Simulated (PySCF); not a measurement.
# C₃H₆ClGa: NMR shifts at several levels of theory, part 2 of 2

PySCF 2.14.0. Atoms count from 0. Earlier steps stand in the parts before.

### Step 6. Nuclear shieldings: PBE0/cc-pVDZ

Job settings and geometry (Å):

```
{"job": {"kind": "nmr", "xc": "PBE0", "basis": "cc-pVDZ", "pop": true}, "charge": 0, "multiplicity": 1}
Cl     2.814369    -0.350574     0.321274
Ga     1.302370     1.055774     0.990850
C     -0.451212     0.487416     0.415422
C     -0.738417    -1.000263     0.319847
C     -0.586138    -0.208690    -0.927320
H      1.838795     2.270577     1.805687
H     -1.301873     1.112055     0.706945
H     -1.738931    -1.333600     0.609059
H      0.063268    -1.699192     0.577559
H     -1.479489     0.016670    -1.516350
H      0.318262    -0.367830    -1.522593
```

With the program's defaults for keys left out, this is: GIAO PBE0/cc-pVDZ NMR shielding, non-relativistic, gas phase.

Output:

```text
coarse grid: 44104 points
cycle   1  E = -2502.3781552786  dE =  2.339e-02  |g| = 4.266e-01  |ddm| = 6.079e+00
cycle   2  E = -2502.3531293702  dE =  2.503e-02  |g| = 5.221e-01  |ddm| = 2.499e+00
cycle   3  E = -2502.4326296783  dE = -7.950e-02  |g| = 3.444e-02  |ddm| = 1.345e+00
cycle   4  E = -2502.4329033534  dE = -2.737e-04  |g| = 1.477e-02  |ddm| = 8.297e-02
cycle   5  E = -2502.4329571953  dE = -5.384e-05  |g| = 4.953e-03  |ddm| = 4.173e-02
cycle   6  E = -2502.4329646835  dE = -7.488e-06  |g| = 8.617e-04  |ddm| = 1.205e-02
final grid: 90896 points
cycle   7  E = -2502.4329142116  dE =  9.350e-08  |g| = 1.113e-03  |ddm| = 4.164e-03
cycle   8  E = -2502.4329139035  dE =  3.081e-07  |g| = 1.553e-03  |ddm| = 4.391e-03
cycle   9  E = -2502.4329145339  dE = -6.304e-07  |g| = 5.727e-05  |ddm| = 2.621e-03
cycle  10  E = -2502.4329145348  dE = -8.863e-10  |g| = 1.336e-05  |ddm| = 1.209e-04
converged SCF energy = -2502.4329145348

GIAO shielding tensors (ppm)
atom      isotropic    diamagn.    paramagn.     s11        s22        s33       span
  0 Cl     912.932    1149.189    -236.257    646.757    958.698   1133.342    486.584
  1 Ga    1461.977    2639.911   -1177.934   1232.271   1490.649   1663.011    430.739
  2 C      189.705     244.887     -55.181    142.453    190.916    235.748     93.295
  3 C      191.917     249.175     -57.258    164.826    186.895    224.030     59.204
  4 C      191.956     248.791     -56.835    164.823    187.028    224.016     59.193
  5 H       24.790      27.294      -2.504     18.477     18.675     37.217     18.740
  6 H       31.283      30.121       1.162     23.886     27.524     42.439     18.553
  7 H       30.616      29.317       1.299     24.445     26.124     41.280     16.835
  8 H       30.473      31.007      -0.533     23.176     30.059     38.185     15.010
  9 H       30.619      29.489       1.130     24.450     26.118     41.289     16.839
 10 H       30.504      31.179      -0.675     23.259     30.058     38.194     14.935
```

It took 11 s on 1 thread of Arm Neoverse V1, shared host; peak memory 0.65 GiB.

This run: δ C2 7.0, C3 4.8, Cl0 48, Ga1 430, H5 6.50, H8 0.80 ppm (means over like atoms).

### Step 7. Nuclear shieldings: PBE0/cc-pVTZ

The job, as its differences from that of step 6:

```diff
@@ -1,2 +1,2 @@
-{"job": {"kind": "nmr", "xc": "PBE0", "basis": "cc-pVDZ", "pop": true}, "charge": 0, "multiplicity": 1}
+{"job": {"kind": "nmr", "xc": "PBE0", "basis": "cc-pVTZ", "pop": true}, "charge": 0, "multiplicity": 1}
 Cl     2.814369    -0.350574     0.321274
```

Level: GIAO PBE0/cc-pVTZ NMR shielding, non-relativistic, gas phase.

Output:

```text
coarse grid: 44104 points
cycle   1  E = -2502.4813652690  dE = -4.548e-04  |g| = 5.910e-01  |ddm| = 7.937e+00
cycle   2  E = -2502.4332365827  dE =  4.813e-02  |g| = 7.590e-01  |ddm| = 6.251e+00
cycle   3  E = -2502.5528185091  dE = -1.196e-01  |g| = 4.661e-02  |ddm| = 4.113e+00
cycle   4  E = -2502.5532451285  dE = -4.266e-04  |g| = 2.326e-02  |ddm| = 1.735e-01
cycle   5  E = -2502.5533631955  dE = -1.181e-04  |g| = 5.320e-03  |ddm| = 7.035e-02
cycle   6  E = -2502.5533700894  dE = -6.894e-06  |g| = 1.639e-03  |ddm| = 1.795e-02
final grid: 90896 points
cycle   7  E = -2502.5532871422  dE =  3.902e-07  |g| = 2.159e-03  |ddm| = 1.194e-02
cycle   8  E = -2502.5532860039  dE =  1.138e-06  |g| = 3.033e-03  |ddm| = 1.368e-02
cycle   9  E = -2502.5532883957  dE = -2.392e-06  |g| = 1.888e-04  |ddm| = 8.248e-03
cycle  10  E = -2502.5532884044  dE = -8.737e-09  |g| = 2.696e-05  |ddm| = 4.734e-04
cycle  11  E = -2502.5532884045  dE = -1.273e-10  |g| = 5.787e-06  |ddm| = 1.272e-04
converged SCF energy = -2502.5532884045

GIAO shielding tensors (ppm)
atom      isotropic    diamagn.    paramagn.     s11        s22        s33       span
  0 Cl     908.140    1147.985    -239.845    638.310    960.181   1125.931    487.621
  1 Ga    1344.768    2638.912   -1294.143   1100.799   1351.345   1582.161    481.363
  2 C      183.412     237.296     -53.884    135.624    183.595    231.018     95.394
  3 C      183.720     245.614     -61.894    156.537    176.663    217.959     61.423
  4 C      183.742     245.445     -61.703    156.521    176.776    217.931     61.410
  5 H       24.911      26.850      -1.938     18.872     18.922     36.940     18.068
  6 H       31.201      28.566       2.635     23.799     27.262     42.543     18.744
  7 H       30.562      29.379       1.183     24.342     25.869     41.475     17.133
  8 H       30.458      30.059       0.399     23.218     29.650     38.505     15.287
  9 H       30.565      29.504       1.061     24.346     25.864     41.485     17.139
 10 H       30.488      30.206       0.283     23.296     29.657     38.513     15.217
```

It took 31 s on 1 thread of Arm Neoverse V1, shared host; peak memory 1 GiB.

Key values: δ C2 3.9, C3 3.6, Cl0 44, Ga1 457, H5 6.38, H8 0.82 ppm (means over like atoms).

### Step 8. Shielding tensors: PBE0/aug-cc-pVDZ

The job, as its differences from that of step 7:

```diff
@@ -1,2 +1,2 @@
-{"job": {"kind": "nmr", "xc": "PBE0", "basis": "cc-pVTZ", "pop": true}, "charge": 0, "multiplicity": 1}
+{"job": {"kind": "nmr", "xc": "PBE0", "basis": "aug-cc-pVDZ", "pop": true}, "charge": 0, "multiplicity": 1}
 Cl     2.814369    -0.350574     0.321274
```

Method: GIAO PBE0/aug-cc-pVDZ NMR shielding, non-relativistic, gas phase.

Output:

```text
coarse grid: 44104 points
cycle   1  E = -2502.3885213176  dE =  1.537e-02  |g| = 4.374e-01  |ddm| = 8.334e+00
cycle   2  E = -2502.3583945209  dE =  3.013e-02  |g| = 5.483e-01  |ddm| = 3.466e+00
cycle   3  E = -2502.4436558902  dE = -8.526e-02  |g| = 3.982e-02  |ddm| = 1.712e+00
cycle   4  E = -2502.4440213954  dE = -3.655e-04  |g| = 1.633e-02  |ddm| = 1.755e-01
cycle   5  E = -2502.4440852716  dE = -6.388e-05  |g| = 5.540e-03  |ddm| = 5.360e-02
cycle   6  E = -2502.4440945854  dE = -9.314e-06  |g| = 1.026e-03  |ddm| = 1.724e-02
final grid: 90896 points
cycle   7  E = -2502.4440404973  dE =  1.025e-07  |g| = 1.317e-03  |ddm| = 1.070e-02
cycle   8  E = -2502.4440400409  dE =  4.564e-07  |g| = 1.859e-03  |ddm| = 6.247e-03
cycle   9  E = -2502.4440409586  dE = -9.176e-07  |g| = 7.814e-05  |ddm| = 3.717e-03
cycle  10  E = -2502.4440409602  dE = -1.671e-09  |g| = 1.782e-05  |ddm| = 2.122e-04
cycle  11  E = -2502.4440409603  dE = -8.640e-11  |g| = 4.002e-06  |ddm| = 5.904e-05
converged SCF energy = -2502.4440409603

GIAO shielding tensors (ppm)
atom      isotropic    diamagn.    paramagn.     s11        s22        s33       span
  0 Cl     921.861    1147.175    -225.313    668.937    966.041   1130.606    461.669
  1 Ga    1436.991    2640.160   -1203.169   1187.742   1457.141   1666.092    478.350
  2 C      189.272     208.249     -18.977    142.234    189.106    236.477     94.243
  3 C      191.494     200.476      -8.982    164.498    186.418    223.566     59.067
  4 C      191.533     200.210      -8.677    164.511    186.541    223.547     59.036
  5 H       24.777      24.732       0.046     18.645     18.683     37.004     18.359
  6 H       31.263      29.911       1.352     23.994     27.353     42.443     18.449
  7 H       30.673      31.099      -0.427     24.533     26.036     41.449     16.916
  8 H       30.543      29.294       1.249     23.348     29.858     38.423     15.075
  9 H       30.676      30.722      -0.046     24.536     26.031     41.459     16.923
 10 H       30.574      29.015       1.559     23.425     29.864     38.434     15.009
```

It took 20 s on 1 thread of Arm Neoverse V1, shared host; peak memory 0.89 GiB.

In short: δ C2 5.8, C3 3.6, Cl0 46, Ga1 438, H5 6.62, H8 0.84 ppm (means over like atoms).

### Step 9. Shielding tensors: PBE0/pcSseg-0

The job, as its differences from that of step 8:

```diff
@@ -1,2 +1,2 @@
-{"job": {"kind": "nmr", "xc": "PBE0", "basis": "aug-cc-pVDZ", "pop": true}, "charge": 0, "multiplicity": 1}
+{"job": {"kind": "nmr", "xc": "PBE0", "basis": "pcSseg-0", "pop": true}, "charge": 0, "multiplicity": 1}
 Cl     2.814369    -0.350574     0.321274
```

Level: GIAO PBE0/pcSseg-0 NMR shielding, non-relativistic, gas phase.

Output:

```text
coarse grid: 44104 points
cycle   1  E = -2499.4047817327  dE = -5.297e-01  |g| = 3.514e-01  |ddm| = 3.359e+00
cycle   2  E = -2499.4021766695  dE =  2.605e-03  |g| = 3.745e-01  |ddm| = 1.170e+00
cycle   3  E = -2499.4419359213  dE = -3.976e-02  |g| = 2.206e-02  |ddm| = 6.020e-01
cycle   4  E = -2499.4420653244  dE = -1.294e-04  |g| = 6.079e-03  |ddm| = 4.668e-02
cycle   5  E = -2499.4420734231  dE = -8.099e-06  |g| = 1.587e-03  |ddm| = 1.084e-02
final grid: 90896 points
cycle   6  E = -2499.4419990215  dE =  2.643e-07  |g| = 1.948e-03  |ddm| = 4.229e-03
cycle   7  E = -2499.4419984028  dE =  6.187e-07  |g| = 2.493e-03  |ddm| = 5.066e-03
cycle   8  E = -2499.4419999748  dE = -1.572e-06  |g| = 1.249e-04  |ddm| = 2.942e-03
cycle   9  E = -2499.4419999791  dE = -4.304e-09  |g| = 1.067e-05  |ddm| = 1.796e-04
cycle  10  E = -2499.4419999791  dE = -1.410e-11  |g| = 2.325e-06  |ddm| = 2.424e-05
converged SCF energy = -2499.4419999791

GIAO shielding tensors (ppm)
atom      isotropic    diamagn.    paramagn.     s11        s22        s33       span
  0 Cl     914.852    1146.974    -232.122    633.089    935.414   1176.052    542.963
  1 Ga    1385.389    2627.930   -1242.541   1107.801   1438.423   1609.945    502.144
  2 C      188.849     252.554     -63.706    138.023    194.244    234.280     96.257
  3 C      188.221     252.157     -63.936    156.820    186.823    221.020     64.201
  4 C      188.249     250.485     -62.236    156.800    186.929    221.018     64.218
  5 H       25.720      27.289      -1.570     19.089     20.093     37.977     18.888
  6 H       32.664      31.943       0.721     25.395     28.929     43.668     18.273
  7 H       31.802      31.071       0.731     25.646     27.296     42.464     16.817
  8 H       31.873      29.838       2.035     24.700     31.581     39.337     14.637
  9 H       31.806      30.781       1.024     25.651     27.294     42.473     16.822
 10 H       31.909      29.506       2.403     24.805     31.572     39.350     14.545
```

It took 5.8 s on 1 thread of Arm Neoverse V1, shared host; peak memory 0.46 GiB.

Key values: δ C3 5.3, C2 4.7, Cl0 38, Ga1 529, H5 7.11, H7 1.03 ppm (means over like atoms).

### Step 10. Comparing the runs: NMR shifts

Shifts (ppm) of some atoms, chosen among heavy atoms and hydrogens apart, means over like atoms, with basis size and wall time:

| run | C2 | C3 | H5 | H7 | H6 | Cl0 | Ga1 | functions | time |
| --- | --- | --- | --- | --- | --- | --- | --- | --- | --- |
| PBE0/6-31G* | 8.0 | 4.8 | 6.97 | 0.78 | 0.10 | 16 | 429 | 104 | 9.4 s |
| PBE0/def2-SVP | 4.4 | 3.7 | 6.36 | 0.62 | -0.08 | 59 | 439 | 122 | 10 s |
| PBE0/def2-TZVP | 4.0 | 3.1 | 6.52 | 0.73 | 0.06 | 33 | 479 | 214 | 24 s |
| PBE0/cc-pVDZ | 7.0 | 4.8 | 6.50 | 0.67 | 0.01 | 48 | 430 | 117 | 11 s |
| PBE0/cc-pVTZ | 3.9 | 3.6 | 6.38 | 0.73 | 0.09 | 44 | 457 | 251 | 31 s |
| PBE0/aug-cc-pVDZ | 5.8 | 3.6 | 6.62 | 0.72 | 0.13 | 46 | 438 | 186 | 20 s |
| PBE0/pcSseg-0 | 4.7 | 5.3 | 7.11 | 1.03 | 0.17 | 38 | 529 | 77 | 5.8 s |

### Step 11. Outcome

This closing draws on all 2 parts.

| quantity | value |
| --- | --- |
| point group | Cs |
| rotational constants (main isotopes) | 3.86, 1.92, 1.43 GHz |
| 13C shifts against TMS (PBE0/6-31G*, means over atoms taken as alike) | 8.0, 4.8 ppm |
| 1H shifts against TMS (PBE0/6-31G*, means over atoms taken as alike) | 6.97, 0.93, 0.78, 0.10 ppm |
| 35Cl shifts against HCl (PBE0/6-31G*) | 16 ppm |
| 71Ga shifts against GaH4- (PBE0/6-31G*) | 429 ppm |
| range of the shift of Ga1 | 429 to 529 ppm |

Single values in the summary come from the first sound run of each kind (PBE0/6-31G*), which need not be the best level. The start of the PBE0/def2-SVP relaxation was shaken at random by about 0.01 Å, so part of the energy gained, and of the first lengths quoted, undoes that. Relaxing lowered the energy by 0.242 eV in 16 steps; the close pair that moved most is Ga1–C2, from 2.040 to 1.931 Å. At PBE0/6-31G*: Shielding is most anisotropic at Cl0 (span 485 ppm, paramagnetic term -234 ppm). Across the 7 runs the shift of Ga1 moves most, between 429 (PBE0/6-31G*) and 529 ppm (PBE0/pcSseg-0). Part of that comes from the computed reference. Spin-orbit coupling is left out, which matters for shieldings and couplings at and beside the heavy atoms.
